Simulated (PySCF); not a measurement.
# GaSi2NH8 (SMILES [SiH3][N]([SiH3])[GaH2]): levels of theory compared

Wanted: a comparison of 6 runs (HF/STO-3G, HF/def2-SVP, B3LYP/6-31G*, SVWN5/6-311G**, B2PLYP/def2-TZVP, MP2/def2-SVPD) of GaSi2NH8. 

Program for the calculation: PySCF 2.14.0.

## Step 1: The molecule

GaSi2NH8: 12 atoms, total charge 0, spin state singlet. As SMILES, `[SiH3][N]([SiH3])[GaH2]`. The shape is that of a PBE0-D4/def2-TZVP optimisation.

Bond lengths: Si1–N2 1.735 Å, N2–Si3 1.735 Å, N2–Ga4 1.854 Å, Si1–H5 1.485 Å, Si1–H6 1.490 Å, Si1–H7 1.489 Å, Si3–H8 1.485 Å, Si3–H9 1.490 Å, Si3–H10 1.489 Å, Ga4–H11 1.559 Å, Ga4–H12 1.559 Å. Some angles: Si1–N2–Si3 119.0°, Si1–N2–Ga4 120.5°, Si3–N2–Ga4 120.5°, N2–Si1–H5 109.3°, N2–Si1–H6 110.9°, N2–Si1–H7 111.0°, N2–Si3–H8 109.3°, N2–Si3–H9 110.9°, N2–Si3–H10 111.0°, N2–Ga4–H11 116.1°.

## Step 2: Energy and gradient at HF/STO-3G (run 1)

File calc.py:

```python
# [SiH3][N]([SiH3])[GaH2]
from pyscf import gto, scf

system = gto.Mole()
system.atom = '''
Si    -0.811448     2.643916    -1.512159
N     -0.106203    -0.225822    -0.092030
Si     1.920151    -0.271176     2.484990
Ga    -1.496474    -3.202141    -1.312604
H     -2.629365     2.220806    -3.608810
H     -1.946607     4.429329     0.344686
H      1.509135     3.859955    -2.541115
H      2.279199    -2.921328     3.337634
H      4.423849     0.826566     1.813192
H      0.878723     1.245896     4.614900
H     -3.290580    -2.937768    -3.635077
H     -0.730379    -5.668234     0.106581
'''
system.max_memory = 1860
system.charge = 0
system.unit = 'bohr'
system.basis = 'sto-3g'
system.verbose = 4
system.build()

mf = scf.RHF(system)
mf.conv_tol = 1e-10
mf.kernel()
if not mf.converged:
    mf = mf.newton().run(mf.mo_coeff, mf.mo_occ)

e_tot = mf.e_tot
print('Final energy', e_tot)
grad = mf.nuc_grad_method().kernel()
dip = mf.dip_moment()
pop, q = mf.mulliken_pop()
```

On the command line:

```
$ OMP_NUM_THREADS=1 python calc.py
```

Log:

```text
PySCF version 2.14.0

[... 72 lines left out ...]
converged SCF energy = -2530.53153212873
Final energy -2530.531532128734
[... 11 lines left out ...]
Dipole moment(X, Y, Z, Debye):  0.15364,  0.32933,  0.13527
[... 23 lines left out ...]
pop of  2 Si 3pz          0.68220
pop of  3 Ga 1s           1.99999
pop of  3 Ga 2s           1.99928
pop of  3 Ga 3s           1.99872
pop of  3 Ga 4s           1.13709
pop of  3 Ga 2px          1.99961
pop of  3 Ga 2py          1.99965
pop of  3 Ga 2pz          1.99962
pop of  3 Ga 3px          1.98072
pop of  3 Ga 3py          1.98438
pop of  3 Ga 3pz          1.98224
pop of  3 Ga 4px          0.46581
pop of  3 Ga 4py          0.70339
pop of  3 Ga 4pz          0.60567
pop of  3 Ga 3dxy         1.95276
pop of  3 Ga 3dyz         1.93769
pop of  3 Ga 3dz^2        1.97766
pop of  3 Ga 3dxz         1.91308
pop of  3 Ga 3dx2-y2      1.94602
pop of  4 H 1s            1.16323
pop of  5 H 1s            1.17297
pop of  6 H 1s            1.17281
pop of  7 H 1s            1.16322
pop of  8 H 1s            1.17302
pop of  9 H 1s            1.17278
pop of  10 H 1s           1.11311
pop of  11 H 1s           1.11310
 ** Mulliken atomic charges  **
charge of    0Si =      0.78726
charge of    1N =     -0.74692
charge of    2Si =      0.78726
charge of    3Ga =      0.41663
charge of    4H =     -0.16323
charge of    5H =     -0.17297
charge of    6H =     -0.17281
charge of    7H =     -0.16322
charge of    8H =     -0.17302
charge of    9H =     -0.17278
charge of   10H =     -0.11311
charge of   11H =     -0.11310
```

Wall time 6.3 s (1 thread of Arm Neoverse N1, shared host); peak memory 0.12 GiB.

## Step 3: Energy and forces at HF/def2-SVP (run 2)

File job.py:

```python
# [SiH3][N]([SiH3])[GaH2]
from pyscf import gto, scf

mol = gto.M(
    atom='''
Si    -0.811448     2.643916    -1.512159
N     -0.106203    -0.225822    -0.092030
Si     1.920151    -0.271176     2.484990
Ga    -1.496474    -3.202141    -1.312604
H     -2.629365     2.220806    -3.608810
H     -1.946607     4.429329     0.344686
H      1.509135     3.859955    -2.541115
H      2.279199    -2.921328     3.337634
H      4.423849     0.826566     1.813192
H      0.878723     1.245896     4.614900
H     -3.290580    -2.937768    -3.635077
H     -0.730379    -5.668234     0.106581
''',
    spin=0,
    unit='bohr',
    verbose=3,
    basis='def2-svp',
    max_memory=1860,
    charge=0,
)

calc0 = scf.RHF(mol)
calc0.conv_tol = 1e-10
calc0.kernel()
if not calc0.converged:
    calc0 = calc0.newton().run(calc0.mo_coeff, calc0.mo_occ)

etot = calc0.e_tot
print('Final energy', etot)
grad = calc0.nuc_grad_method().kernel()
calc0.analyze()
```

On the command line:

```
$ OMP_NUM_THREADS=1 python job.py
```

Log:

```text
converged SCF energy = -2559.79365092297
[... 10 lines left out ...]
MO #1   energy= -378.794034185398  occ= 2
[... 10 lines left out ...]
MO #12  energy= -4.50366486494428  occ= 2
[... 10 lines left out ...]
MO #23  energy= -1.20961412496253  occ= 2
[... 10 lines left out ...]
MO #34  energy= -0.468793436264003 occ= 2
[... 10 lines left out ...]
MO #45  energy= 0.231471972116925  occ= 0
[... 10 lines left out ...]
MO #56  energy= 0.473632769201845  occ= 0
[... 10 lines left out ...]
MO #67  energy= 0.714372527131511  occ= 0
[... 10 lines left out ...]
MO #78  energy= 1.07435988499355   occ= 0
[... 10 lines left out ...]
MO #89  energy= 1.64194780411041   occ= 0
[... 10 lines left out ...]
MO #100 energy= 1.97862333559414   occ= 0
[... 10 lines left out ...]
MO #111 energy= 2.4089432014336    occ= 0
[... 10 lines left out ...]
MO #122 energy= 3.1127065726203    occ= 0
[... 13 lines left out ...]
Dipole moment(X, Y, Z, Debye): -0.42193, -0.89892, -0.36714
```

It took 27 s on 1 thread of Arm Neoverse N1, shared host; peak memory 0.33 GiB.

Run 3 isn't shown in full; the table further down has it.

## Step 4: Energy and gradient at SVWN5/6-311G(d,p) (run 4)

File job.py:

```python
# [SiH3][N]([SiH3])[GaH2]
from pyscf import gto, dft

molecule = gto.M(
    atom='''
Si    -0.811448     2.643916    -1.512159
N     -0.106203    -0.225822    -0.092030
Si     1.920151    -0.271176     2.484990
Ga    -1.496474    -3.202141    -1.312604
H     -2.629365     2.220806    -3.608810
H     -1.946607     4.429329     0.344686
H      1.509135     3.859955    -2.541115
H      2.279199    -2.921328     3.337634
H      4.423849     0.826566     1.813192
H      0.878723     1.245896     4.614900
H     -3.290580    -2.937768    -3.635077
H     -0.730379    -5.668234     0.106581
''',
    verbose=4,
    max_memory=1860,
    unit='bohr',
    basis='6-311g**',
    charge=0,
)

mf = dft.RKS(molecule, xc='svwn')
mf.conv_tol = 1e-10
mf.grids.level = 5
mf.kernel()
if not mf.converged:
    mf = mf.newton().run(mf.mo_coeff, mf.mo_occ)

energy = mf.e_tot
print('E = %.10f Eh' % energy)
grad = mf.nuc_grad_method().kernel()
mf.analyze()
```

On the command line:

```
$ OMP_NUM_THREADS=1 python job.py
```

Log:

```text
PySCF version 2.14.0

[... 103 lines left out ...]
One-electron Energy =                -4394.366210731865976
[... 16 lines left out ...]
MO #12  energy= -3.59862685299349  occ= 2
[... 14 lines left out ...]
MO #27  energy= -0.505674529815547 occ= 2
[... 14 lines left out ...]
MO #42  energy= 0.0123402259210095 occ= 0
[... 14 lines left out ...]
MO #57  energy= 0.19201682655955   occ= 0
[... 14 lines left out ...]
MO #72  energy= 0.469025586268768  occ= 0
[... 14 lines left out ...]
MO #87  energy= 0.822707749584063  occ= 0
[... 14 lines left out ...]
MO #102 energy= 1.35988659250195   occ= 0
[... 14 lines left out ...]
MO #117 energy= 1.77172515248921   occ= 0
[... 14 lines left out ...]
MO #132 energy= 2.53085644126539   occ= 0
[... 14 lines left out ...]
MO #147 energy= 5.51001003961676   occ= 0
[... 14 lines left out ...]
MO #162 energy= 785.892406935071   occ= 0
[... 138 lines left out ...]
pop of  7 H 2py           0.00250
pop of  7 H 2pz           0.00033
pop of  8 H 1s            1.06305
pop of  8 H 2s            0.00281
pop of  8 H 3s            0.00122
pop of  8 H 2px           0.00235
pop of  8 H 2py           0.00053
pop of  8 H 2pz           0.00032
pop of  9 H 1s            1.06330
pop of  9 H 2s            0.00283
pop of  9 H 3s            0.00123
pop of  9 H 2px           0.00056
pop of  9 H 2py           0.00098
pop of  9 H 2pz           0.00168
pop of  10 H 1s           1.01052
pop of  10 H 2s           0.00172
pop of  10 H 3s           0.00029
pop of  10 H 2px          0.00084
pop of  10 H 2py          0.00018
pop of  10 H 2pz          0.00134
pop of  11 H 1s           1.01051
pop of  11 H 2s           0.00172
pop of  11 H 3s           0.00029
pop of  11 H 2px          0.00029
pop of  11 H 2py          0.00143
pop of  11 H 2pz          0.00064
 ** Mulliken atomic charges  **
charge of    0Si =      0.45896
charge of    1N =     -0.70938
charge of    2Si =      0.45896
charge of    3Ga =      0.21417
charge of    4H =     -0.05562
charge of    5H =     -0.07009
charge of    6H =     -0.07076
charge of    7H =     -0.05562
charge of    8H =     -0.07029
charge of    9H =     -0.07058
charge of   10H =     -0.01488
charge of   11H =     -0.01487
Dipole moment(X, Y, Z, Debye): -0.21709, -0.46243, -0.18892
```

Wall time 1.8 min (1 thread of Arm Neoverse N1, shared host); peak memory 1.3 GiB.

Run 5 isn't shown in full; the table further down has it.

## Step 5: Energy and forces at MP2/def2-SVPD (run 6)

File job.py:

```python
import pyscf.grad
from pyscf import gto, mp

system = gto.M(
    atom='''
Si    -0.811448     2.643916    -1.512159
N     -0.106203    -0.225822    -0.092030
Si     1.920151    -0.271176     2.484990
Ga    -1.496474    -3.202141    -1.312604
H     -2.629365     2.220806    -3.608810
H     -1.946607     4.429329     0.344686
H      1.509135     3.859955    -2.541115
H      2.279199    -2.921328     3.337634
H      4.423849     0.826566     1.813192
H      0.878723     1.245896     4.614900
H     -3.290580    -2.937768    -3.635077
H     -0.730379    -5.668234     0.106581
''',
    verbose=4,
    basis='def2-svpd',
    unit='bohr',
    max_memory=1860,
)

calc0 = system.RHF()
calc0.conv_tol = 1e-10
calc0.kernel()
if not calc0.converged:
    calc0 = calc0.newton().run(calc0.mo_coeff, calc0.mo_occ)

pt = mp.MP2(calc0, frozen=20).run()
e_tot = pt.e_tot
print('E(%s) = %.9f' % ('MP2', e_tot))
grad = pt.Gradients().kernel()
dip = calc0.dip_moment()
pop, q = calc0.mulliken_pop()
```

On the command line:

```
$ OMP_NUM_THREADS=1 python job.py
```

Log:

```text
PySCF version 2.14.0

[... 68 lines left out ...]
converged SCF energy = -2559.80118628172
[... 17 lines left out ...]
Dipole moment(X, Y, Z, Debye): -0.40942, -0.87340, -0.35715
[... 144 lines left out ...]
pop of  8 H 3px           0.00472
pop of  8 H 3py          -0.00404
pop of  8 H 3pz          -0.00535
pop of  9 H 1s            0.75029
pop of  9 H 2s            0.31591
pop of  9 H 2px           0.00161
pop of  9 H 2py           0.00314
pop of  9 H 2pz           0.00569
pop of  9 H 3px          -0.00704
pop of  9 H 3py          -0.00211
pop of  9 H 3pz           0.00406
pop of  10 H 1s           0.70045
pop of  10 H 2s           0.46134
pop of  10 H 2px          0.00292
pop of  10 H 2py          0.00072
pop of  10 H 2pz          0.00470
pop of  10 H 3px         -0.00313
pop of  10 H 3py          0.00581
pop of  10 H 3pz         -0.00599
pop of  11 H 1s           0.70044
pop of  11 H 2s           0.46134
pop of  11 H 2px          0.00095
pop of  11 H 2py          0.00521
pop of  11 H 2pz          0.00218
pop of  11 H 3px          0.00146
pop of  11 H 3py         -0.00463
pop of  11 H 3pz         -0.00015
 ** Mulliken atomic charges  **
charge of    0Si =      0.40066
charge of    1N =     -0.57885
charge of    2Si =      0.40055
charge of    3Ga =      0.57314
charge of    4H =     -0.08851
charge of    5H =     -0.07104
charge of    6H =     -0.07141
charge of    7H =     -0.08852
charge of    8H =     -0.07085
charge of    9H =     -0.07155
charge of   10H =     -0.16680
charge of   11H =     -0.16681
```

Run time: 2.7 min. Hardware: 1 thread of Arm Neoverse N1, shared host; peak memory 1.9 GiB.

## Step 6: The series

| run | level | Cartesian functions | integration grid | energy (Eh) | dipole moment (D) of the reference | HOMO energy (eV) | LUMO energy (eV) | wall time |
| --- | --- | --- | --- | --- | --- | --- | --- | --- |
| 1 | HF/STO-3G | no | – | -2530.531532 | 0.39 | -6.94 | 5.66 | 6.3 s |
| 2 | HF/def2-SVP | no | – | -2559.793651 | 1.06 | -10.78 | 1.47 | 27 s |
| 3 | B3LYP/6-31G* (Cartesian functions) | yes | 5 | -2563.215133 | 0.60 | -7.37 | -1.52 | 99 s |
| 4 | SVWN5/6-311G** | no | 5 | -2557.592725 | 0.54 | -6.58 | -2.34 | 1.8 min |
| 5 | B2PLYP/def2-TZVP | no | 5 | -2562.820332 | 0.93 | -8.86 | -0.38 | 5.9 min |
| 6 | MP2/def2-SVPD | no | – | -2560.421199 | 1.03 | -10.76 | 1.36 | 2.7 min |

## Step 7: Summary of results

| quantity | value |
| --- | --- |
| run 6: total energy | -2560.42120 Eh |
| run 6: dipole moment (Hartree–Fock density) | 1.03 D |
| run 6: HOMO energy (Hartree–Fock orbitals) | -10.76 eV |
| run 6: LUMO energy (Hartree–Fock orbitals) | 1.36 eV |
| run 6: HOMO–LUMO gap (Hartree–Fock orbitals) | 12.12 eV |
| run 6: correlation energy (20 core orbitals frozen) | -620.0 mEh |
| run 6: largest force on an atom | 0.975 eV/Å |

Over runs 1, 2, 3, 4, 5 the dipole moment (its size) runs from 0.39 D (HF/STO-3G) to 1.06 D (HF/def2-SVP). The two dipoles point in opposite directions. Over runs 1, 2, 3, 4, 5 the HOMO–LUMO gap runs from 4.24 eV (SVWN5/6-311G**) to 12.60 eV (HF/STO-3G). The two ends differ in method and basis. Totals of different functionals can't be ranked against each other. In run 1 the basis is minimal, so the values are rough. All runs together took 13 min, the longest 5.9 min.
